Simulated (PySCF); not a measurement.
# InSn (quartet) under other conditions

One physical setting of the base script is moved in each run, with the edits that it forces.

The runs use PySCF 2.14.0; each script names its method and basis.

7 further runs of the same task are left out: 2 for a known fault of the program, 5 that didn't finish.

## Step 1: The system as given

InSn (quartet): 2 atoms, charge 0, spin multiplicity 4.

Bond lengths: In1–Sn2 3.151 Å.

## Step 2: The base run

input.py reads:

```python
from pyscf import gto, scf, mcscf

mol = gto.M(
    atom='In 0 0 0; Sn 0 0 3.151',
    basis='def2-svp',
    ecp={'In': 'def2-svp', 'Sn': 'def2-svp'},
    charge=0,
    spin=3,
    verbose=4,
)
mf = scf.ROHF(mol)
mf.kernel()
mc = mcscf.CASSCF(mf, 6, 5)
mc.kernel()
mc.analyze()
mf.dip_moment()
print('orbital energies (hartree):', mf.mo_energy[..., max(0, mol.nelec[1]-3):mol.nelec[0]+3].round(4))
```

Launch:

```sh
$ OMP_NUM_THREADS=1 python input.py
```

The log of this run is left out.

Base result: E(SCF) = -402.580608 Eh, 14 cycles, E(CAS) − E(SCF) = -0.02183 Eh, μ = 3.82 D (of the SCF density).

The bond length is a typed value, not an optimised one. The quartet is typed in the script; nothing here shows that it is the ground state.

## Step 3: Bond 3.372 Å

Variant 1 changes bond length: 3.151 Å → 3.372 Å.

Edit input.py of step 2 so:

```diff
@@ -3,3 +3,3 @@
 mol = gto.M(
-    atom='In 0 0 0; Sn 0 0 3.151',
+    atom='In 0 0 0; Sn 0 0 3.372',
     basis='def2-svp',
```

Launch:

```sh
$ OMP_NUM_THREADS=1 python input.py
```

Log:

```text
PySCF version 2.14.0

[INPUT] verbose = 4
[INPUT] num. atoms = 2
[INPUT] num. electrons = 43
[INPUT] charge = 0
[INPUT] spin (= nelec alpha-beta = 2S) = 3
[INPUT] symmetry False subgroup None
[INPUT] Mole.unit = angstrom
[INPUT] Symbol           X                Y                Z      unit          X                Y                Z       unit  Magmom
[INPUT]  1 In     0.000000000000   0.000000000000   0.000000000000 AA    0.000000000000   0.000000000000   0.000000000000 Bohr   0.0
[INPUT]  2 Sn     0.000000000000   0.000000000000   3.372000000000 AA    0.000000000000   0.000000000000   6.372156492033 Bohr   0.0

nuclear repulsion = 72.5029274748043
number of shells = 20
number of NR pGTOs = 122
number of NR cGTOs = 52
basis = def2-svp
ecp = {'In': 'def2-svp', 'Sn': 'def2-svp'}

******** <class 'pyscf.scf.rohf.ROHF'> ********
method = ROHF
initial guess = minao
damping factor = 0
level_shift factor = 0
DIIS = <class 'pyscf.scf.diis.CDIIS'>
diis_start_cycle = 1
diis_space = 8
diis_damp = 0
SCF conv_tol = 1e-09
SCF conv_tol_grad = None
SCF max_cycles = 50
direct_scf = True
direct_scf_tol = 1e-13
num. doubly occ = 20  num. singly occ = 3
Set gradient conv threshold to 3.16228e-05
init E= -357.540174035088
  HOMO = -0.864571913550007  LUMO = -0.67443768816858  gap/eV = 5.17382
cycle= 1 E= -401.800448507708  delta_E= -44.3  |g|= 1.65  |ddm|= 9.37

WARN: HOMO 0.138960574428999 >= LUMO 0.0151930403222785

cycle= 2 E= -402.363433499398  delta_E= -0.563  |g|= 0.727  |ddm|= 4.01
  HOMO = -0.0894932914558684  LUMO = 0.0129146940329977  gap/eV = 2.78666
cycle= 3 E= -402.565705997165  delta_E= -0.202  |g|= 0.0861  |ddm|= 1.96
  HOMO = -0.076679777944387  LUMO = 0.00987842075698863  gap/eV = 2.35537
cycle= 4 E= -402.572755111575  delta_E= -0.00705  |g|= 0.0295  |ddm|= 0.253
  HOMO = -0.0841668110815942  LUMO = 0.0165068360916211  gap/eV = 2.73947
cycle= 5 E= -402.574088773979  delta_E= -0.00133  |g|= 0.0149  |ddm|= 0.119
  HOMO = -0.0806149588989493  LUMO = 0.0126986095790014  gap/eV = 2.53919
cycle= 6 E= -402.57453440686  delta_E= -0.000446  |g|= 0.00686  |ddm|= 0.0556
  HOMO = -0.0822881283368414  LUMO = 0.0139836535914782  gap/eV = 2.61969
cycle= 7 E= -402.574689835454  delta_E= -0.000155  |g|= 0.00302  |ddm|= 0.0334
  HOMO = -0.0821930687669535  LUMO = 0.013431757039215  gap/eV = 2.60208
cycle= 8 E= -402.574744950804  delta_E= -5.51e-05  |g|= 0.00134  |ddm|= 0.0219
  HOMO = -0.0818109566018359  LUMO = 0.013356477711375  gap/eV = 2.58964
cycle= 9 E= -402.574760994595  delta_E= -1.6e-05  |g|= 0.000457  |ddm|= 0.0165
  HOMO = -0.0819066168675259  LUMO = 0.0133839173098268  gap/eV = 2.59299
cycle= 10 E= -402.574762338929  delta_E= -1.34e-06  |g|= 0.000138  |ddm|= 0.00467
  HOMO = -0.0818619099293391  LUMO = 0.013364128669467  gap/eV = 2.59123
cycle= 11 E= -402.5747624114  delta_E= -7.25e-08  |g|= 5.35e-05  |ddm|= 0.000719
  HOMO = -0.081855193894867  LUMO = 0.0133557598414275  gap/eV = 2.59082
cycle= 12 E= -402.574762426825  delta_E= -1.54e-08  |g|= 2.21e-05  |ddm|= 0.000278
  HOMO = -0.0818476030751071  LUMO = 0.0133530600464158  gap/eV = 2.59054
cycle= 13 E= -402.574762429499  delta_E= -2.67e-09  |g|= 4.16e-06  |ddm|= 0.000158
  HOMO = -0.0818467800922906  LUMO = 0.0133523046093913  gap/eV = 2.59050
cycle= 14 E= -402.57476242956  delta_E= -6.11e-11  |g|= 7.03e-07  |ddm|= 2.91e-05
  HOMO = -0.0818468114660949  LUMO = 0.0133522605315402  gap/eV = 2.59050
Extra cycle  E= -402.574762429559  delta_E= 4.55e-13  |g|= 2.36e-07  |ddm|= 1.46e-06
converged SCF energy = -402.574762429559

******** <class 'pyscf.mcscf.mc1step.CASSCF'> ********
CAS (4e+1e, 6o), ncore = 19, nvir = 27
max_cycle_macro = 50
max_cycle_micro = 4
conv_tol = 1e-07
conv_tol_grad = None
orbital rotation max_stepsize = 0.02
orbital rotation threshold for CI restart = 0.01
augmented hessian ah_max_cycle = 30
augmented hessian ah_conv_tol = 1e-12
augmented hessian ah_linear dependence = 1e-14
augmented hessian ah_level shift = 1e-08
augmented hessian ah_start_tol = 2.5
augmented hessian ah_start_cycle = 3
augmented hessian ah_grad_trust_region = 3
kf_trust_region = 3
kf_interval = 4
ci_response_space = 4
ci_grad_trust_region = 3
with_dep4 0
natorb = False
canonicalization = True
sorting_mo_energy = False
ao2mo_level = 2
internal_rotation = False
******** <class 'pyscf.fci.direct_spin1.FCISolver'> ********
max. cycles = 50
conv_tol = 1e-08
davidson only = False
linear dependence = 1e-12
level shift = 0.001
max iter space = 12
nroots = 1
pspace_size = 400
spin = None
CASCI E = -402.583371799901  S^2 = 3.7500000
Set conv_tol_grad to 0.000316228
macro iter   1 ( 21 JK    4 micro), CASSCF E = -402.593125938795  dE = -9.75413889e-03  S^2 = 3.7500000
               |grad[o]|=0.0157  |grad[c]|=0.0137  |ddm|=0.0378  |maxRot[o]|=0.313
macro iter   2 ( 21 JK    4 micro), CASSCF E = -402.596097810852  dE = -2.97187206e-03  S^2 = 3.7500000
               |grad[o]|=0.0122  |grad[c]|=0.00475  |ddm|=0.0272  |maxRot[o]|=0.161
macro iter   3 ( 12 JK    4 micro), CASSCF E = -402.596257063513  dE = -1.59252661e-04  S^2 = 3.7500000
               |grad[o]|=0.00385  |grad[c]|=0.000631  |ddm|=0.013  |maxRot[o]|=0.0448
macro iter   4 (  6 JK    2 micro), CASSCF E = -402.596261892428  dE = -4.82891551e-06  S^2 = 3.7500000
               |grad[o]|=0.000659  |grad[c]|=8.11e-05  |ddm|=0.00133  |maxRot[o]|=0.00904
macro iter   5 (  3 JK    1 micro), CASSCF E = -402.596261919530  dE = -2.71012368e-08  S^2 = 3.7500000
               |grad[o]|=7.35e-05  |grad[c]|=4.33e-05  |ddm|=0.000266  |maxRot[o]|=0.000358
1-step CASSCF converged in   5 macro ( 63 JK  15 micro) steps
CASSCF canonicalization
Density matrix diagonal elements [1.92756798 0.99886429 0.99922265 0.99922265 0.03756122 0.03756122]
CASSCF energy = -402.596261919530
CASCI E = -402.596261919530  E(CI) = -3.57534254808343  S^2 = 3.7500000
Natural occ [1.92757093 0.99942537 0.99942537 0.99886134 0.0373585  0.0373585 ]
Natural orbital (expansion on meta-Lowdin AOs) in CAS space
               #1        #2        #3        #4        #5
0 In 4s          0.02360   0.00000   0.00000   0.00187   0.00000
0 In 5s         -0.98143   0.00000   0.00000   0.00648  -0.00000
0 In 6s         -0.06510   0.00000   0.00000   0.03559  -0.00000
0 In 7s         -0.04693  -0.00000  -0.00000  -0.03534   0.00000
0 In 4px         0.00920  -0.00000  -0.00000  -0.01203  -0.00000
0 In 4py        -0.00000   0.03126   0.00025  -0.00000  -0.02423
0 In 4pz         0.00000  -0.00025   0.03126  -0.00000   0.10535
0 In 5px         0.01557   0.00000   0.00000   0.14332  -0.00000
0 In 5py         0.00000  -0.01337  -0.00011   0.00000   0.00956
0 In 5pz        -0.00000   0.00011  -0.01337   0.00000  -0.04154
0 In 6px        -0.01743  -0.00000  -0.00000  -0.12023   0.00000
0 In 6py        -0.00000   0.30145   0.00244  -0.00000  -0.19859
0 In 6pz        -0.00000   0.00244  -0.30145   0.00000  -0.86331
0 In 7px        -0.05844  -0.00000  -0.00000  -0.62403   0.00000
0 In 7py         0.00000  -0.10749  -0.00087   0.00000  -0.07430
0 In 7pz        -0.00000   0.00087  -0.10749   0.00000   0.32300
0 In 4dxy       -0.00000  -0.00044   0.05398  -0.00000  -0.07058
0 In 4dyz        0.05635  -0.00000  -0.00000  -0.05959  -0.00000
0 In 4dz^2       0.00000   0.05398   0.00044  -0.00000   0.01624
0 In 4dxz       -0.00000   0.00000  -0.00000   0.00000  -0.00000
0 In 4dx2-y2    -0.00000   0.00000   0.00000  -0.00000   0.00000
0 In 5dxy        0.00000  -0.00044   0.05470  -0.00000  -0.16069
0 In 5dyz        0.02415   0.00000   0.00000   0.07742   0.00000
0 In 5dz^2       0.00000   0.05470   0.00044  -0.00000   0.03697
0 In 5dxz        0.00000  -0.00000   0.00000  -0.00000   0.00000
0 In 5dx2-y2    -0.00000   0.00000  -0.00000  -0.00000   0.00000
1 Sn 4s         -0.00147   0.00000   0.00000   0.00395   0.00000
1 Sn 5s          0.12788  -0.00000  -0.00000  -0.08762   0.00000
1 Sn 6s          0.01644   0.00000  -0.00000   0.03414  -0.00000
1 Sn 7s         -0.02830   0.00000  -0.00000  -0.02211  -0.00000
1 Sn 4px        -0.04387   0.00000   0.00000   0.01510  -0.00000
1 Sn 4py        -0.00000  -0.09382  -0.00076   0.00000  -0.00359
1 Sn 4pz         0.00000  -0.00076   0.09382  -0.00000  -0.01561
1 Sn 5px        -0.01267   0.00000   0.00000   0.15491   0.00000
1 Sn 5py         0.00000   0.03908   0.00032  -0.00000   0.00120
1 Sn 5pz        -0.00000   0.00032  -0.03908   0.00000   0.00520
1 Sn 6px         0.02219  -0.00000  -0.00000  -0.12895  -0.00000
1 Sn 6py         0.00000   0.93660   0.00759  -0.00000   0.05339
1 Sn 6pz         0.00000  -0.00759   0.93660  -0.00000  -0.23208
1 Sn 7px         0.02116  -0.00000  -0.00000  -0.71260  -0.00000
1 Sn 7py        -0.00000  -0.04218  -0.00034   0.00000   0.01061
1 Sn 7pz         0.00000  -0.00034   0.04218  -0.00000   0.04614
1 Sn 4dxy       -0.00000   0.00016  -0.01964   0.00000  -0.01459
1 Sn 4dyz       -0.03917   0.00000   0.00000   0.04677  -0.00000
1 Sn 4dz^2      -0.00000  -0.01964  -0.00016   0.00000   0.00336
1 Sn 4dxz        0.00000  -0.00000  -0.00000   0.00000  -0.00000
1 Sn 4dx2-y2    -0.00000  -0.00000   0.00000  -0.00000  -0.00000
1 Sn 5dxy       -0.00000   0.00022  -0.02696   0.00000  -0.00081
1 Sn 5dyz        0.00352   0.00000   0.00000   0.05615   0.00000
1 Sn 5dz^2       0.00000   0.02696   0.00022  -0.00000  -0.00019
1 Sn 5dxz       -0.00000   0.00000  -0.00000   0.00000  -0.00000
1 Sn 5dx2-y2    -0.00000  -0.00000   0.00000   0.00000   0.00000
               #6
0 In 4s          0.00000
0 In 5s         -0.00000
0 In 6s         -0.00000
0 In 7s         -0.00000
0 In 4px        -0.00000
0 In 4py         0.10535
0 In 4pz         0.02423
0 In 5px        -0.00000
0 In 5py        -0.04154
0 In 5pz        -0.00956
0 In 6px         0.00000
0 In 6py         0.86331
0 In 6pz        -0.19859
0 In 7px        -0.00000
0 In 7py         0.32300
0 In 7pz         0.07430
0 In 4dxy       -0.01624
0 In 4dyz       -0.00000
0 In 4dz^2      -0.07058
0 In 4dxz        0.00000
0 In 4dx2-y2     0.00000
0 In 5dxy       -0.03697
0 In 5dyz        0.00000
0 In 5dz^2      -0.16069
0 In 5dxz       -0.00000
0 In 5dx2-y2    -0.00000
1 Sn 4s          0.00000
1 Sn 5s          0.00000
1 Sn 6s          0.00000
1 Sn 7s         -0.00000
1 Sn 4px        -0.00000
1 Sn 4py         0.01561
1 Sn 4pz        -0.00359
1 Sn 5px         0.00000
1 Sn 5py        -0.00520
1 Sn 5pz         0.00120
1 Sn 6px        -0.00000
1 Sn 6py        -0.23208
1 Sn 6pz        -0.05339
1 Sn 7px        -0.00000
1 Sn 7py        -0.04614
1 Sn 7pz         0.01061
1 Sn 4dxy       -0.00336
1 Sn 4dyz        0.00000
1 Sn 4dz^2      -0.01459
1 Sn 4dxz       -0.00000
1 Sn 4dx2-y2    -0.00000
1 Sn 5dxy       -0.00019
1 Sn 5dyz        0.00000
1 Sn 5dz^2       0.00081
1 Sn 5dxz        0.00000
1 Sn 5dx2-y2    -0.00000
<mo_coeff-mcscf|mo_coeff-hf>  1      1        0.99999998
<mo_coeff-mcscf|mo_coeff-hf>  2      2        0.99999987
<mo_coeff-mcscf|mo_coeff-hf>  3      3        0.99999995
<mo_coeff-mcscf|mo_coeff-hf>  4      5        0.99893057
<mo_coeff-mcscf|mo_coeff-hf>  5      4        0.99893057
<mo_coeff-mcscf|mo_coeff-hf>  6      7        0.99947507
<mo_coeff-mcscf|mo_coeff-hf>  7      6        0.99947507
<mo_coeff-mcscf|mo_coeff-hf>  8      8        0.99999945
<mo_coeff-mcscf|mo_coeff-hf>  9      9        0.99999961
<mo_coeff-mcscf|mo_coeff-hf>  10     10       0.82668690
<mo_coeff-mcscf|mo_coeff-hf>  10     11       0.56266220
<mo_coeff-mcscf|mo_coeff-hf>  11     10      -0.56266220
<mo_coeff-mcscf|mo_coeff-hf>  11     11       0.82668690
<mo_coeff-mcscf|mo_coeff-hf>  12     12       0.94562832
<mo_coeff-mcscf|mo_coeff-hf>  13     13       0.94562832
<mo_coeff-mcscf|mo_coeff-hf>  14     14       0.76458612
<mo_coeff-mcscf|mo_coeff-hf>  14     15      -0.64452158
<mo_coeff-mcscf|mo_coeff-hf>  15     14       0.64452158
<mo_coeff-mcscf|mo_coeff-hf>  15     15       0.76458612
<mo_coeff-mcscf|mo_coeff-hf>  16     17       0.99873231
<mo_coeff-mcscf|mo_coeff-hf>  17     16       0.99873231
<mo_coeff-mcscf|mo_coeff-hf>  18     18       0.99764155
<mo_coeff-mcscf|mo_coeff-hf>  19     19       0.92927115
<mo_coeff-mcscf|mo_coeff-hf>  20     20       0.92713401
<mo_coeff-mcscf|mo_coeff-hf>  21     21       0.99969142
<mo_coeff-mcscf|mo_coeff-hf>  22     22       0.99999581
<mo_coeff-mcscf|mo_coeff-hf>  23     23       0.99999581
<mo_coeff-mcscf|mo_coeff-hf>  24     24       0.86300360
<mo_coeff-mcscf|mo_coeff-hf>  24     29       0.46457441
<mo_coeff-mcscf|mo_coeff-hf>  25     25       0.86300360
<mo_coeff-mcscf|mo_coeff-hf>  25     30       0.46457441
<mo_coeff-mcscf|mo_coeff-hf>  26     26       0.99971022
<mo_coeff-mcscf|mo_coeff-hf>  27     29      -0.58523134
<mo_coeff-mcscf|mo_coeff-hf>  27     30       0.63692056
<mo_coeff-mcscf|mo_coeff-hf>  28     29       0.63692056
<mo_coeff-mcscf|mo_coeff-hf>  28     30       0.58523134
<mo_coeff-mcscf|mo_coeff-hf>  29     27       0.99879851
<mo_coeff-mcscf|mo_coeff-hf>  30     28       0.99878683
<mo_coeff-mcscf|mo_coeff-hf>  31     31       0.99996340
<mo_coeff-mcscf|mo_coeff-hf>  32     32       0.90697723
<mo_coeff-mcscf|mo_coeff-hf>  33     33       0.90697723
<mo_coeff-mcscf|mo_coeff-hf>  34     34       0.99996947
<mo_coeff-mcscf|mo_coeff-hf>  35     35      -0.43178602
<mo_coeff-mcscf|mo_coeff-hf>  35     36       0.87052015
<mo_coeff-mcscf|mo_coeff-hf>  36     35       0.87052015
<mo_coeff-mcscf|mo_coeff-hf>  36     36       0.43178602
<mo_coeff-mcscf|mo_coeff-hf>  37     37       0.70888928
<mo_coeff-mcscf|mo_coeff-hf>  37     38       0.70531975
<mo_coeff-mcscf|mo_coeff-hf>  38     37      -0.70531975
<mo_coeff-mcscf|mo_coeff-hf>  38     38       0.70888928
<mo_coeff-mcscf|mo_coeff-hf>  39     39       0.99995456
<mo_coeff-mcscf|mo_coeff-hf>  40     40       0.74898253
<mo_coeff-mcscf|mo_coeff-hf>  40     41      -0.66258972
<mo_coeff-mcscf|mo_coeff-hf>  41     40       0.66258972
<mo_coeff-mcscf|mo_coeff-hf>  41     41       0.74898253
<mo_coeff-mcscf|mo_coeff-hf>  42     42       0.71113151
<mo_coeff-mcscf|mo_coeff-hf>  42     43      -0.69991035
<mo_coeff-mcscf|mo_coeff-hf>  43     42       0.69991035
<mo_coeff-mcscf|mo_coeff-hf>  43     43       0.71113151
<mo_coeff-mcscf|mo_coeff-hf>  44     44       0.99998359
<mo_coeff-mcscf|mo_coeff-hf>  45     45       0.91063835
<mo_coeff-mcscf|mo_coeff-hf>  45     46       0.41320428
<mo_coeff-mcscf|mo_coeff-hf>  46     45      -0.41320428
<mo_coeff-mcscf|mo_coeff-hf>  46     46       0.91063835
<mo_coeff-mcscf|mo_coeff-hf>  47     47       1.00000000
<mo_coeff-mcscf|mo_coeff-hf>  48     48       0.99791543
<mo_coeff-mcscf|mo_coeff-hf>  49     49       0.99791543
<mo_coeff-mcscf|mo_coeff-hf>  50     50       0.99999999
<mo_coeff-mcscf|mo_coeff-hf>  51     51       1.00000000
<mo_coeff-mcscf|mo_coeff-hf>  52     52       1.00000000
** Largest CI components **
  [alpha occ-orbitals] [beta occ-orbitals]            CI coefficient
  [0 1 2 3]            [0]                             0.979571958705
  [1 2 3 4]            [4]                             0.123525845819
  [1 2 3 5]            [5]                             0.123525845819
 ** Mulliken pop on meta-lowdin orthogonal AOs  **
 ** Mulliken pop  **
pop of  0 In 4s           1.81779
pop of  0 In 5s           1.90198
pop of  0 In 6s           0.08781
pop of  0 In 7s           0.11185
pop of  0 In 4px          0.01975
pop of  0 In 4py          0.35196
pop of  0 In 4pz          0.35196
pop of  0 In 5px          1.84164
pop of  0 In 5py          1.64958
pop of  0 In 5pz          1.64958
pop of  0 In 6px          0.12288
pop of  0 In 6py          0.12179
pop of  0 In 6pz          0.12179
pop of  0 In 7px          0.47379
pop of  0 In 7py          0.01657
pop of  0 In 7pz          0.01657
pop of  0 In 4dxy         1.74372
pop of  0 In 4dyz         1.74930
pop of  0 In 4dz^2        1.74372
pop of  0 In 4dxz         1.74085
pop of  0 In 4dx2-y2      1.99921
pop of  0 In 5dxy         0.25933
pop of  0 In 5dyz         0.24644
pop of  0 In 5dz^2        0.25933
pop of  0 In 5dxz         0.25915
pop of  0 In 5dx2-y2      0.00079
pop of  1 Sn 4s           1.79158
pop of  1 Sn 5s           1.96399
pop of  1 Sn 6s           0.08443
pop of  1 Sn 7s           0.14869
pop of  1 Sn 4px          0.02902
pop of  1 Sn 4py          0.40134
pop of  1 Sn 4pz          0.40134
pop of  1 Sn 5px          1.79488
pop of  1 Sn 5py          1.60874
pop of  1 Sn 5pz          1.60874
pop of  1 Sn 6px          0.15959
pop of  1 Sn 6py          0.88114
pop of  1 Sn 6pz          0.88114
pop of  1 Sn 7px          0.58473
pop of  1 Sn 7py          0.00387
pop of  1 Sn 7pz          0.00387
pop of  1 Sn 4dxy         1.75986
pop of  1 Sn 4dyz         1.76490
pop of  1 Sn 4dz^2        1.75986
pop of  1 Sn 4dxz         1.75994
pop of  1 Sn 4dx2-y2      1.99889
pop of  1 Sn 5dxy         0.23888
pop of  1 Sn 5dyz         0.23139
pop of  1 Sn 5dz^2        0.23888
pop of  1 Sn 5dxz         0.24006
pop of  1 Sn 5dx2-y2      0.00111
 ** Mulliken atomic charges  **
charge of    0In =      0.34086
charge of    1Sn =     -0.34086
Mulliken spin population analysis on meta-Lowdin AOs:
 ** Mulliken pop on meta-lowdin orthogonal AOs  **
 ** Mulliken pop  **
pop of  0 In 4s           0.00001
pop of  0 In 5s           0.00725
pop of  0 In 6s           0.00140
pop of  0 In 7s           0.00118
pop of  0 In 4px          0.00015
pop of  0 In 4py          0.00095
pop of  0 In 4pz          0.00095
pop of  0 In 5px          0.02029
pop of  0 In 5py          0.00017
pop of  0 In 5pz          0.00017
pop of  0 In 6px          0.01426
pop of  0 In 6py          0.08802
pop of  0 In 6pz          0.08802
pop of  0 In 7px          0.38494
pop of  0 In 7py          0.01257
pop of  0 In 7pz          0.01257
pop of  0 In 4dxy         0.00300
pop of  0 In 4dyz         0.00370
pop of  0 In 4dz^2        0.00300
pop of  0 In 4dxz        -0.00000
pop of  0 In 4dx2-y2      0.00000
pop of  0 In 5dxy         0.00325
pop of  0 In 5dyz         0.00587
pop of  0 In 5dz^2        0.00325
pop of  0 In 5dxz        -0.00000
pop of  0 In 5dx2-y2      0.00000
pop of  1 Sn 4s           0.00002
pop of  1 Sn 5s           0.00826
pop of  1 Sn 6s           0.00113
pop of  1 Sn 7s           0.00046
pop of  1 Sn 4px          0.00027
pop of  1 Sn 4py          0.00880
pop of  1 Sn 4pz          0.00880
pop of  1 Sn 5px          0.02392
pop of  1 Sn 5py          0.00153
pop of  1 Sn 5pz          0.00153
pop of  1 Sn 6px          0.01665
pop of  1 Sn 6py          0.87886
pop of  1 Sn 6pz          0.87886
pop of  1 Sn 7px          0.50486
pop of  1 Sn 7py          0.00174
pop of  1 Sn 7pz          0.00174
pop of  1 Sn 4dxy         0.00038
pop of  1 Sn 4dyz         0.00227
pop of  1 Sn 4dz^2        0.00038
pop of  1 Sn 4dxz        -0.00000
pop of  1 Sn 4dx2-y2     -0.00000
pop of  1 Sn 5dxy         0.00072
pop of  1 Sn 5dyz         0.00312
pop of  1 Sn 5dz^2        0.00072
pop of  1 Sn 5dxz         0.00000
pop of  1 Sn 5dx2-y2      0.00000
 ** Mulliken atomic charges  **
charge of    0In =     20.34504
charge of    1Sn =     19.65496
spop of 0 In 4s         0.00001
spop of 0 In 5s         0.00725
spop of 0 In 6s         0.00140
spop of 0 In 7s         0.00118
spop of 0 In 4px        0.00015
spop of 0 In 4py        0.00095
spop of 0 In 4pz        0.00095
spop of 0 In 5px        0.02029
spop of 0 In 5py        0.00017
spop of 0 In 5pz        0.00017
spop of 0 In 6px        0.01426
spop of 0 In 6py        0.08802
spop of 0 In 6pz        0.08802
spop of 0 In 7px        0.38494
spop of 0 In 7py        0.01257
spop of 0 In 7pz        0.01257
spop of 0 In 4dxy       0.00300
spop of 0 In 4dyz       0.00370
spop of 0 In 4dz^2      0.00300
spop of 0 In 4dxz      -0.00000
spop of 0 In 4dx2-y2    0.00000
spop of 0 In 5dxy       0.00325
spop of 0 In 5dyz       0.00587
spop of 0 In 5dz^2      0.00325
spop of 0 In 5dxz      -0.00000
spop of 0 In 5dx2-y2    0.00000
spop of 1 Sn 4s         0.00002
spop of 1 Sn 5s         0.00826
spop of 1 Sn 6s         0.00113
spop of 1 Sn 7s         0.00046
spop of 1 Sn 4px        0.00027
spop of 1 Sn 4py        0.00880
spop of 1 Sn 4pz        0.00880
spop of 1 Sn 5px        0.02392
spop of 1 Sn 5py        0.00153
spop of 1 Sn 5pz        0.00153
spop of 1 Sn 6px        0.01665
spop of 1 Sn 6py        0.87886
spop of 1 Sn 6pz        0.87886
spop of 1 Sn 7px        0.50486
spop of 1 Sn 7py        0.00174
spop of 1 Sn 7pz        0.00174
spop of 1 Sn 4dxy       0.00038
spop of 1 Sn 4dyz       0.00227
spop of 1 Sn 4dz^2      0.00038
spop of 1 Sn 4dxz      -0.00000
spop of 1 Sn 4dx2-y2   -0.00000
spop of 1 Sn 5dxy       0.00072
spop of 1 Sn 5dyz       0.00312
spop of 1 Sn 5dz^2      0.00072
spop of 1 Sn 5dxz       0.00000
spop of 1 Sn 5dx2-y2    0.00000
Mulliken atomic spins:
spin of  0In =      0.65496
spin of  1Sn =      2.34504
Dipole moment(X, Y, Z, Debye): -0.00000, -0.00000, -4.69942
orbital energies (hartree): [-1.0487 -0.4976 -0.4108 -0.1135 -0.0818 -0.0818  0.0134  0.0134  0.0797]
```

Wall time 3.3 s (1 thread of Arm Neoverse V2, shared host); peak memory 0.14 GiB.

Result: E(SCF) = -402.574762 Eh (+0.1591 eV from the base), 14 cycles, E(CAS) − E(SCF) = -0.02150 Eh, μ = 4.70 D (of the SCF density).

Natural occupations of the active orbitals: 1.93, 1.00, 1.00, 1.00, 0.04, 0.04. All lie within 0.1 of a whole number.

(Continued in part 2 of 4.)
